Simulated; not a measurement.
# AlBrH2O: a barrier at many levels of theory

Aim: the barrier and energy of one elementary step (Br2–H3 formed, Al1–Br2 broken, Al1–H3 broken) from LDA up to coupled cluster, on fixed structures, to see where each rung fails.

Method: single points in def2-TZVPP on PBE0-D4/def2-TZVP structures; program: unnamed code, Gaussian basis.

Levels: SPW92, PBE-D4, BLYP-D4, r2SCAN-D4, B97M-V, PBE0-D4, B3LYP-D4, r2SCAN0-D4, BHLYP-D4, CAM-B3LYP-D4, wB97X-V, wB97M-V, B2PLYP, PBE-QIDH, RPA on PBE, Hartree-Fock, MP2, CCSD, CCSD(T). The reference is CCSD(T) at the basis limit, from triple and quadruple zeta. Zero-point energies come from PBE0-D4 vibrations.

Cores are frozen in the correlated methods. Filled d shells of the heavier atoms are correlated. B3LYP uses VWN-RPA correlation. B2PLYP carries no dispersion term here.

12 further runs of the same task are left out: 12 set aside as unsound or not needed.

### 1 The three structures

Charge 0, multiplicity 1. The folders r, ts and p hold the start, the saddle and the end; their coordinates stand in the first inputs.

```csv
pair,r (Å),ts (Å),p (Å)
Br2–H3,3.344,1.815,1.445
Al1–Br2,2.256,2.760,4.015
Al1–H3,1.564,1.692,2.570
```

### 2 wB97M-V/def2-TZVPP

r/in.yaml

```yaml
crystal:
  periodic: [false, false, false]
  atoms:
    - {symbol: Al, position_ang: [0.484677, -0.078166, 0.004527]}
    - {symbol: Br, position_ang: [0.062027, -1.589151, -1.616253]}
    - {symbol: H, position_ang: [1.941758, 0.172378, 0.515405]}
    - {symbol: O, position_ang: [-0.786891, 0.796597, 0.678229]}
    - {symbol: H, position_ang: [-1.701571, 0.698342, 0.417993]}
basis:
  gaussian: {orbitals: def2-TZVPP}
hamiltonian: {xc: {name: wB97M-V}}
```

ts/in.yaml

```yaml
crystal:
  periodic: [false, false, false]
  atoms:
    - {symbol: Al, position_ang: [0.548230, 0.460239, 0.566176]}
    - {symbol: Br, position_ang: [0.651552, -1.475745, -1.397551]}
    - {symbol: H, position_ang: [1.669419, -0.518070, -0.239078]}
    - {symbol: O, position_ang: [-1.053127, 0.933350, 0.771461]}
    - {symbol: H, position_ang: [-1.816074, 0.600224, 0.298891]}
basis:
  gaussian: {orbitals: def2-TZVPP}
hamiltonian: {xc: {name: wB97M-V}}
```

p/in.yaml

```yaml
crystal:
  periodic: [false, false, false]
  atoms:
    - {symbol: Al, position_ang: [-0.313921, 0.261683, 0.213111]}
    - {symbol: Br, position_ang: [2.422976, -2.016837, -1.642087]}
    - {symbol: H, position_ang: [1.438171, -1.196370, -0.974031]}
    - {symbol: O, position_ang: [-1.448958, 1.206796, 0.982807]}
    - {symbol: H, position_ang: [-2.098268, 1.744727, 1.420100]}
basis:
  gaussian: {orbitals: def2-TZVPP}
hamiltonian: {xc: {name: wB97M-V}}
```

The command line of these runs was not kept.

Further steps of the session: CCSD(T)/def2-TZVPP; MP2/def2-QZVPP; Vibrations of the start structure; Vibrations of the end structure.

What does the calculation give? Wanted: barrier, CCSD(T)/CBS; reverse barrier, CCSD(T)/CBS; step energy, CCSD(T)/CBS; barrier with zero-point energy; step energy with zero-point energy; imaginary mode at the saddle; largest T1 diagnostic.

The runs gave:

| quantity | value |
| --- | --- |
| barrier, CCSD(T)/CBS | 2.996 eV |
| reverse barrier, CCSD(T)/CBS | 0.692 eV |
| step energy, CCSD(T)/CBS | +2.304 eV |
| barrier with zero-point energy | 2.892 eV |
| step energy with zero-point energy | +2.224 eV |
| imaginary mode at the saddle | 840i cm⁻¹ |
| largest T1 diagnostic | 0.013 |

What this shows: wB97M-V is the best functional here (-0.003 eV from CCSD(T)/CBS); SPW92 is the worst (-0.643 eV). Mean unsigned error by rung: LDA 0.643, GGA 0.529, meta-GGA 0.163, hybrid 0.151, range-separated hybrid 0.054, double hybrid 0.083 eV. PBE-D4 gives a barrier 0.545 eV too low, outside chemical accuracy (1 kcal/mol, 0.043 eV). Every functional without exact exchange puts the barrier too low, the usual mark of self-interaction error, which favours the spread-out density of a saddle. The barrier rises with the share of exact exchange, from BLYP-D4 through B3LYP-D4 to BHLYP-D4 (-0.513, -0.241, +0.132 eV). Hartree-Fock, with no correlation, is off by +0.676 eV. Zero-point motion lowers the barrier by 0.104 eV. The restricted Hartree–Fock reference is unstable towards an unrestricted one at one or more of these structures.

Timing: 98 of the runs behind this (inputs of 2 to 5 atoms) took 0.25 to 53 s of wall time each (median 1.8 s), on 2 threads (processor not recorded). Among them: PBE-D4/def2-TZVPP (5 runs, 2 to 5 atoms), 0.25 to 1.3 s each; BHLYP-D4/def2-TZVPP (5 runs, 2 to 5 atoms), 0.3 to 2.4 s each; r2SCAN-D4/def2-TZVPP (5 runs, 2 to 5 atoms), 0.45 to 2.9 s each; CCSD(T)/def2-QZVPP (2 runs, 2 to 3 atoms), 2.4 to 4.6 s each; MP2/def2-QZVPP (3 runs, 5 atoms), 6.5 to 13 s each; PBE0-D4/def2-TZVP (2 runs, 5 atoms), 23 to 53 s each. The times give a sense of scale, and aren't a controlled comparison. The program was a development build.
